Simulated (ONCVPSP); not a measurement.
# Al: generating and testing an ONCV potential

Task: generate the file, and judge it by its errors in other configurations, its logarithmic derivatives, its ghosts and its cutoff.

The numbers are computed with ONCVPSP 4.0.1 (PBE, scalar-relativistic, spin-unpolarised reference atom).

3 further runs of the same task are left out: 3 set aside as unsound or not needed.

## Step 1: Settings

Typed settings, in words:

```json
{
  "element": "aluminium (Al, Z = 13)",
  "type": "optimised norm-conserving Vanderbilt (ONCV)",
  "frozen core": "[He]",
  "valence charge": "11",
  "reference configuration": "2s2 2p6 3s2 3p1",
  "partial waves": "2s+3s: rc 1.30 bohr, ncon 5, nbas 8, qcut 10.2 1/bohr, 2 projectors; 2p+3p: rc 1.15 bohr, ncon 4, nbas 8, qcut 14.6 1/bohr, 2 projectors; d scattering state at 0.16 Ha: rc 1.35 bohr, ncon 3, nbas 6, qcut 8.5 1/bohr, 2 projectors, debl 1.7 Ha",
  "local potential": "polynomial inside 1.15 bohr (lpopt 3, dvloc0 1 Ha)",
  "core correction": "Teter function, fcfact 2.75, rcfact 1.7"
}
```

The outer shells as boxes (Hund's rule for the drawing; the calculation is spin-unpolarised):

```
[He] core
2s [↑↓]
2p [↑↓][↑↓][↑↓]
3s [↑↓]
3p [↑ ][  ][  ]
```

The nodes and maxima of the atom's own shells, from an earlier all-electron run, set the scale for the radii.

All-electron outer shells of the reference configuration (PBE, scalar-relativistic, ld1.x):

```json
{"shell": "1s", "level (eV)": "-1511.14", "outermost node (bohr)": "–", "outermost maximum (bohr)": "0.08"}
{"shell": "2s", "level (eV)": "-108.17", "outermost node (bohr)": "0.16", "outermost maximum (bohr)": "0.50"}
{"shell": "2p", "level (eV)": "-69.64", "outermost node (bohr)": "–", "outermost maximum (bohr)": "0.43"}
{"shell": "3s", "level (eV)": "-7.75", "outermost node (bohr)": "0.80", "outermost maximum (bohr)": "2.09"}
{"shell": "3p", "level (eV)": "-2.71", "outermost node (bohr)": "0.82", "outermost maximum (bohr)": "2.64"}
```

## Step 2: The generation run

File Al.dat:

```
# ATOM AND REFERENCE CONFIGURATION
# atsym  z   nc   nv     iexc    psfile
  Al 13.00    1    4        4      upf
#
#   n    l    f
    1    0    2.00
    2    0    2.00
    2    1    6.00
    3    0    2.00
    3    1    1.00
#
# PSEUDOPOTENTIAL AND OPTIMIZATION
# lmax
    2
#
#   l,   rc,      ep,       ncon, nbas, qcut
    0    1.30    0.00    5    8   10.20
    1    1.15    0.00    4    8   14.60
    2    1.35    0.16    3    6    8.50
#
# LOCAL POTENTIAL
# lloc, lpopt,  rc(5),   dvloc0
    4    3    1.15    1.00
#
# VANDERBILT-KLEINMAN-BYLANDER PROJECTORs
# l, nproj, debl
    0    2    3.20
    1    2    3.50
    2    2    1.70
#
# MODEL CORE CHARGE
# icmod, fcfact, rcfact
    3    2.75    1.70
#
# LOG DERIVATIVE ANALYSIS
# epsh1, epsh2, depsh
   -5.00    5.00    0.04
#
# OUTPUT GRID
# rlmax, drl
    6.00    0.01
#
# TEST CONFIGURATIONS
# ncnf
    4
# nvcnf
#   n    l    f
    4
    2    0    2.00
    2    1    6.00
    3    0    2.00
    3    1    0.00
#
    4
    2    0    2.00
    2    1    6.00
    3    0    1.00
    3    1    0.00
#
    4
    2    0    2.00
    2    1    6.00
    3    0    0.00
    3    1    0.00
#
    4
    2    0    2.00
    2    1    6.00
    3    0    0.00
    3    1    3.00
#
```

The run is started by

```
$ oncvpsp.x < Al.dat > Al.out
```

What the program wrote to Al.out (without the consistency checks and plot data):

```text
ONCVPSP  (Optimized Norm-Conservinng Vanderbilt PSeudopotential)
scalar-relativistic version 4.0.1

#   n    l    f        energy (Ha)
    1    0    2.00    -5.5533531E+01
    2    0    2.00    -3.9749958E+00
    2    1    6.00    -2.5593353E+00
    3    0    2.00    -2.8491419E-01
    3    1    1.00    -9.9667823E-02

Reference configufation results
  iterations    25
  all-electron total energy (Ha)   -2.42684666D+02

Begin loop to  construct optimized pseudo wave functions
and semi-local pseudopoentials for all angular momenta

Calculating optimized projector #   1

 for l=   0

    Fraction of norm inside rc  0.977422
    Optimizing pswf for qcut=  10.20 a_B^-1,  ecut=  52.02 Ha
    Residual kinetic energy error=  2.46D-07 Ha

    Energy error per electron        Cutoff
         Ha          eV             Ha
         0.01000     0.27211       20.28
         0.00100     0.02721       27.07
         0.00010     0.00272       32.98
         0.00001     0.00027       37.78

Calculating optimized projector #   2

 for l=   0

    Fraction of norm inside rc  0.070276
    Optimizing pswf for qcut=  10.20 a_B^-1,  ecut=  52.02 Ha
    Residual kinetic energy error=  6.64D-07 Ha

    Energy error per electron        Cutoff
         Ha          eV             Ha
         0.01000     0.27211       13.35
         0.00100     0.02721       19.68
         0.00010     0.00272       24.97
         0.00001     0.00027       29.31

Calculating optimized projector #   1

 for l=   1

    Fraction of norm inside rc  0.939365
    Optimizing pswf for qcut=  14.58 a_B^-1,  ecut= 106.35 Ha
    Residual kinetic energy error=  4.42D-08 Ha

    Energy error per electron        Cutoff
         Ha          eV             Ha
         0.01000     0.27211       58.62
         0.00100     0.02721       71.48
         0.00010     0.00272       81.84
         0.00001     0.00027       90.69

Calculating optimized projector #   2

 for l=   1

    Fraction of norm inside rc  0.022343
    Optimizing pswf for qcut=  14.58 a_B^-1,  ecut= 106.35 Ha
    Residual kinetic energy error=  1.88D-08 Ha

    Energy error per electron        Cutoff
         Ha          eV             Ha
         0.01000     0.27211       40.88
         0.00100     0.02721       57.90
         0.00010     0.00272       72.00
         0.00001     0.00027       83.29

   Wellstate for l =  2  n =  3
     eigenvalue =   0.1600
     asymptotic potential =   0.6600
     half-point radius =  7.7370

   Wellstate for l =  2  n =  4
     eigenvalue =   1.8600
     asymptotic potential =   2.3600
     half-point radius =  3.1101

Calculating optimized projector #   1

 for l=   2

    Fraction of norm inside rc  0.014499
    Optimizing pswf for qcut=   8.51 a_B^-1,  ecut=  36.21 Ha
    Residual kinetic energy error=  3.28D-07 Ha

    Energy error per electron        Cutoff
         Ha          eV             Ha
         0.01000     0.27211        3.73
         0.00100     0.02721       11.83
         0.00010     0.00272       20.05
         0.00001     0.00027       26.96

Calculating optimized projector #   2

 for l=   2

    Fraction of norm inside rc  0.187052
    Optimizing pswf for qcut=   8.51 a_B^-1,  ecut=  36.21 Ha
    Residual kinetic energy error=  2.77D-05 Ha

    Energy error per electron        Cutoff
         Ha          eV             Ha
         0.01000     0.27211       17.90
         0.00100     0.02721       26.17
         0.00010     0.00272       32.87
         0.00001     0.00027       40.53

Construct Vanderbilt / Kleinmman-Bylander projectors

B matrix Hermiticity error, ll=   0
   1   2    2.8647E-04

  Orthonormal projector coefficients -4.0093E+00 -1.5476E-01

B matrix Hermiticity error, ll=   1
   1   2    1.2591E-04

  Orthonormal projector coefficients -1.6130E+01 -4.1853E+00

B matrix Hermiticity error, ll=   2
   1   2    1.3560E-05

  Orthonormal projector coefficients -3.7707E+00 -6.4850E-01

Model core correction analysis
  based on d2Exc/dn_idn_j

d2excae - all-electron derivatives

   -7.671914D-02   -6.884869D-02   -3.790257D-03   -1.607644D-03
   -6.884998D-02   -7.337476D-02   -4.118777D-03   -2.123495D-03
   -3.789660D-03   -4.118273D-03   -3.680580D-02   -2.766072D-02
   -1.607649D-03   -2.123536D-03   -2.765875D-02   -2.849600D-02

d2excps - pseudofunction derivatives with no core correction

   -8.011117D-02   -7.096369D-02   -4.349329D-03   -1.883424D-03
   -7.096467D-02   -7.254305D-02   -4.061461D-03   -2.062095D-03
   -4.349462D-03   -4.060959D-03   -3.684802D-02   -2.766911D-02
   -1.883494D-03   -2.062152D-03   -2.766715D-02   -2.849409D-02

rms 2nd derivative error    1.170921E-03

rmatch, rhocmatch    0.2119   77.7713

Teter function model core charge with specified parameters

d2excps - pseudofunction derivatives with core correction

   -6.996744D-02   -6.881465D-02   -3.624984D-03   -1.787267D-03
   -6.881399D-02   -7.187941D-02   -3.896319D-03   -2.020455D-03
   -3.624320D-03   -3.895811D-03   -3.679679D-02   -2.766219D-02
   -1.787261D-03   -2.020520D-03   -2.766022D-02   -2.849208D-02

rms 2nd derivative error    1.733196E-03

Pseudoatom total energy  -79.662974

Diagnostic tests using Vanderbilt-Kleinman-Bylander pseudopotentials
  1 or more projectors used as specified by nproj input data

   l    rcore       rmatch      e in        delta e   norm test  slope test

   0   1.3058853   1.3455348  -3.9749958  -0.0000020   1.0002211   1.0001944
   0   1.3058853   1.3455348  -0.2849142   0.0000028   1.0000194   1.0000157

   1   1.1517214   1.1866901  -2.5593353  -0.0000037   1.0001464   1.0001532
   1   1.1517214   1.1866901  -0.0996678   0.0000047   1.0000539   1.0000483

   2   1.3536080   1.3947065   0.1600000  -0.0000402   1.0000465   1.0000465
   2   1.3536080   1.3947065   1.8600000  -0.0000068   1.0000996   1.0000996

 Testing for bound ghosts
   n   l    E NL Schr. Eq   E Basis Diag.   E Cutoff

   1   0       -3.974998       -3.974997    155.06
   2   0       -0.284911       -0.186135    155.06

   2   1       -2.559339       -2.559286    228.92
   3   1       -0.099663        0.212480    228.92

 Testing for highly-localized positive-energy ghosts
       l    <radius>/rc     E Basis Diag.   E Cutoff

Test configuration 0

   n   l     f        eae           eps        diff
   1   0  2.0000  -55.53353116
   2   0  2.0000   -3.97499583   -3.97499780   -1.97D-06
   2   1  6.0000   -2.55933530   -2.55933901   -3.71D-06
   3   0  2.0000   -0.28491419   -0.28491140    2.79D-06
   3   1  1.0000   -0.09966782   -0.09966311    4.71D-06

    Total energies and differences
      AE_ref= -2.42684666D+02  AE_tst= -2.42684666D+02  dif=  0.00D+00
      PS_ref= -7.96629740D+01  PS_tst= -7.96629740D+01  dif= -3.37D-12
      PSP excitation error=  3.37D-12

Test configuration 1

   n   l     f        eae           eps        diff
   1   0  2.0000  -55.84548693
   2   0  2.0000   -4.28139008   -4.28114955    2.41D-04
   2   1  6.0000   -2.86614977   -2.86534848    8.01D-04
   3   0  2.0000   -0.54427607   -0.54425803    1.80D-05

    Total energies and differences
      AE_ref= -2.42684666D+02  AE_tst= -2.42472946D+02  dif=  2.12D-01
      PS_ref= -7.96629740D+01  PS_tst= -7.94512622D+01  dif=  2.12D-01
      PSP excitation error=  9.04D-06

Test configuration 2

   n   l     f        eae           eps        diff
   1   0  2.0000  -56.31071886
   2   0  2.0000   -4.73212529   -4.73336171   -1.24D-03
   2   1  6.0000   -3.31704612   -3.31641786    6.28D-04
   3   0  1.0000   -0.87271849   -0.87279192   -7.34D-05

    Total energies and differences
      AE_ref= -2.42684666D+02  AE_tst= -2.41766424D+02  dif=  9.18D-01
      PS_ref= -7.96629740D+01  PS_tst= -7.87447033D+01  dif=  9.18D-01
      PSP excitation error= -2.87D-05

Test configuration 3

psatom: WARNING lschvkbb convergence error n,l,iter=   3   1   4
ea(ii),et,emin,emax -1.077043E-01 -1.184748E-01 -1.184748E-01 -1.184748E-01
run_config: WARNING for fully non-local PS atom, stg. 1
 WARNING no output for configuration 4

Test configuration 4

   n   l     f        eae           eps        diff
   1   0  2.0000  -55.66548563
   2   0  2.0000   -4.10332653   -4.10574495   -2.42D-03
   2   1  6.0000   -2.68678929   -2.68900856   -2.22D-03
   3   1  3.0000   -0.14302397   -0.14303716   -1.32D-05

    Total energies and differences
      AE_ref= -2.42684666D+02  AE_tst= -2.42300613D+02  dif=  3.84D-01
      PS_ref= -7.96629740D+01  PS_tst= -7.92788654D+01  dif=  3.84D-01
      PSP excitation error= -5.47D-05
```

It took 3.7 s on 1 thread, shared host.

Partial waves on a coarse radial grid (AE all-electron, PS pseudo):

```
r (bohr)    2s AE   2s PS
   0.068  -0.5929  0.2770
   0.135  -0.2356  0.5345
   0.202   0.2955  0.7625
   0.270   0.7531  0.9531
   0.338   1.0652  1.0950
   0.405   1.2380  1.1846
   0.473   1.3060  1.2261
   0.540   1.2976  1.2229
   0.608   1.2397  1.1829
   0.675   1.1532  1.1157
   0.742   1.0518  1.0300
   0.810   0.9433  0.9324
   0.878   0.8359  0.8313
   0.945   0.7351  0.7335
   1.013   0.6404  0.6399
   1.080   0.5555  0.5554
   1.148   0.4784  0.4783
   1.215   0.4110  0.4109
   1.283   0.3510  0.3509
   1.350   0.2995  0.2995
   1.418   0.2543  0.2542
   1.485   0.2159  0.2159
   1.553   0.1825  0.1825
   1.620   0.1545  0.1545
   1.688   0.1303  0.1302
   1.755   0.1100  0.1099
```

Densities times 4π (e/bohr³); a dash where the program caps the true core:

```
r (bohr)  pseudo valence  true core  model core
   0.068           42.49          –       190.9
   0.202           73.86      100.1       76.61
   0.338            84.8      3.666         9.7
   0.473           61.67     0.1474      0.1475
   0.608           32.74   0.006293    0.004369
   0.742              15  0.0002849    6.53e-05
   0.878            6.69  1.268e-05   1.122e-05
   1.013           3.181  5.728e-07   1.304e-05
   1.148           1.645          0           0
   1.283          0.9569          0           0
   1.418          0.6441          0           0
   1.553          0.4938          0           0
   1.688          0.4125          0           0
```

## Step 3: Transferability, from the output's test configurations

1 test gave no usable energy difference (2s2 2p6 3s0 3p0).

Excitation and ionisation energies from 2s2 2p6 3s2 3p1, with the error of the potential.

| valence configuration | charge | ΔE all-electron (eV) | error AE − PS (meV) |
| --- | --- | --- | --- |
| 2s2 2p6 3s2 3p0 | +1 | 5.761 | +0.2 |
| 2s2 2p6 3s1 3p0 | +2 | 24.987 | -0.8 |
| 2s2 2p6 3s0 3p3 | 0 | 10.451 | -1.5 |

## Step 4: Scattering by logarithmic derivatives

Taken from the files of the generation run. The phase is arctan(r·R′/R) of the radial function R, unwrapped, with energies in Ha. A pole is an energy at which the radial function vanishes at the test radius. The pseudo phase is shifted by a multiple of π to meet the all-electron one at the reference energy. Levels narrower than the energy grid can be missing from the poles. The last column is the largest difference on the grid between −0.5 and +0.5 Ha.

| channel | radius (bohr) | reference (Ha) | poles AE | poles PS | window around the reference with phases within 0.05 rad (Ha) | largest difference near zero (rad) |
| --- | --- | --- | --- | --- | --- | --- |
| s | 1.32 | -0.28 | -3.71 | -3.71 | the whole range | 0.000 |
| p | 1.17 | -0.10 | -2.03 | -2.03 | the whole range | 0.000 |
| d | 1.37 | 0.16 | 4.62 | 4.62 | the whole range | 0.000 |

Phases (rad) along the scan:

```
E (Ha)    d AE    d PS    p AE    p PS
 -4.96   1.289   1.289   1.058   1.058
 -4.48   1.272   1.272   0.963   0.964
 -4.00   1.252   1.252   0.790   0.791
 -3.52   1.229   1.229   0.388   0.389
 -3.04   1.200   1.200  -0.545  -0.544
 -2.56   1.165   1.165  -1.263  -1.263
 -2.08   1.119   1.119  -1.553  -1.553
 -1.60   1.057   1.057  -1.706  -1.706
 -1.12   0.972   0.972  -1.816  -1.816
 -0.64   0.844   0.844  -1.915  -1.915
 -0.16   0.641   0.641  -2.020  -2.020
  0.32   0.311   0.310  -2.149  -2.149
  0.80  -0.169  -0.169  -2.322  -2.322
  1.28  -0.646  -0.646  -2.571  -2.570
  1.76  -0.974  -0.974  -2.922  -2.919
  2.24  -1.176  -1.176  -3.340  -3.335
  2.72  -1.307  -1.307  -3.714  -3.707
  3.20  -1.398  -1.398  -3.982  -3.975
  3.68  -1.467  -1.467  -4.163  -4.156
  4.16  -1.524  -1.523  -4.287  -4.280
  4.64  -1.573  -1.573  -4.376  -4.370
```

## Step 5: Plane-wave cutoff and ghosts

From the same output: the cutoffs (Ha) at which the residual kinetic energy of the hardest occupied pseudo-wave falls to 1 and 0.1 mHa per electron are 71 Ha and 82 Ha.

The program's own ghost test: no bound ghost flagged; no localised positive-energy state flagged.

Cutoff (Ha) at which the first wave of each channel reaches a given error (Ha per electron):

```
  error     s     p     d
1.0e-02  20.3  58.6   3.7
3.2e-03  23.7  65.4   7.4
1.0e-03  27.1  71.5  11.8
3.2e-04  30.0  77.0  16.1
1.0e-04  33.0  81.8  20.0
3.2e-05  35.5  86.6  23.7
1.0e-05  37.8  90.7  27.0
```

## Step 6: Summary of results

| quantity | value |
| --- | --- |
| cutoffs for 1 and 0.1 mHa per electron, occupied waves | 71 Ha and 82 Ha |
| bound ghosts | none found |
| GHOST(+) flags | none at low energy |
| largest test error (AE − PS) | -1.5 meV, for 2s2 2p6 3s0 3p3 (1 test unsolved) |
| largest phase difference near zero energy, channels read | 0.000 rad |
| rms error of d²Exc/dn², without and with the model core | 1.17 and 1.73 mHa |

What this shows: The worst unpolarised test, 2s2 2p6 3s0 3p3, is off by 1.5 meV on 10.5 eV; by total energies transferability rates as very good where solved. Of the tests 1 gave no usable energy difference, which is a warning in itself. The potential is very hard: the looser tolerance needs 71 Ha. At the looser tolerance the 2p wave is the slowest; 3p needs 58 Ha. No bound ghost shows below the valence levels. Near zero energy the phases of the channels with partial waves agree within 0.001 rad. All of this concerns the isolated atom, not yet a solid.
